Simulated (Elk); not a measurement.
# SnSe2: the cost of one run

Computed with Elk 11.2.3 with local patches (DFT LDA, with the methods named in each step, unless a step's input says otherwise).

**1. The structure to begin with**

The structure is trigonal, space group P-3m1 (No. 164). Conventional cell: a = 3.811 Å, b = 3.811 Å, c = 6.136 Å, α = 90.00°, β = 90.00°, γ = 120.00°. Around Sn (site symmetry -3m) lie 6 Se at 2.68 Å. Around Se (site symmetry 3m) lie 3 Sn at 2.68 Å.

As a file:

```xyz
3
Lattice="3.8110 0.0000 0.0000 -1.9055 3.3004 0.0000 0.0000 0.0000 6.1360" Properties=species:S:1:pos:R:3 pbc="T T T"
Sn    0.0000    0.0000    0.0000
Se    0.0000    2.2003    1.5279
Se    1.9055    1.1001    4.6081
```

Elk's input and logs are in atomic units (hartree, bohr).

Atoms are numbered in the order of the input: Sn1, Se2, Se3.

**2. Ground state, Elk**

The input, elk.in:

```
tasks
  0
  10

xctype
  3

rgkmax
  7.0

gmaxvr
  12.0

lmaxapw
  8

lmaxo
  6

lmaxi
  3

nrmtscf
  1.5

nempty
  10

epspot
  1e-06

epsengy
  1e-05

maxscl
  120

lradstp
  4

swidth
  0.001

sppath
  './'

avec
  7.20174626095 0.00000000000 0.00000000000
  -3.60087313047 6.23689521355 0.00000000000
  0.00000000000 0.00000000000 11.59535950070

atoms
  2
  'Sn.in'
  1
  0.000000000000 0.000000000000 0.000000000000   0.000 0.000 0.000
  'Se.in'
  2
  0.333333333000 0.666666667000 0.249000000000   0.000 0.000 0.000
  0.666666667000 0.333333333000 0.751000000000   0.000 0.000 0.000

ngridk
  6 6 4

wplot
  150 100 1
  -0.45 0.75
```

The species files are Elk's own, with the muffin-tin radius (rmt) typed in their fifth line:

```
Sn.in: 0.282843E-06    2.5000    49.2770    600    : rminsp, rmt, rmaxsp, nrmt
Se.in: 0.342997E-06    2.3000    37.1314    500    : rminsp, rmt, rmaxsp, nrmt
```

Run with:

```console
> OMP_NUM_THREADS=1 elk
```

**Question.** How long does this run take on 1 thread of Intel Xeon Platinum 8488C (Sapphire Rapids), shared host, and how much memory does it need?

About 25 s, with a peak of 0.07 GiB.
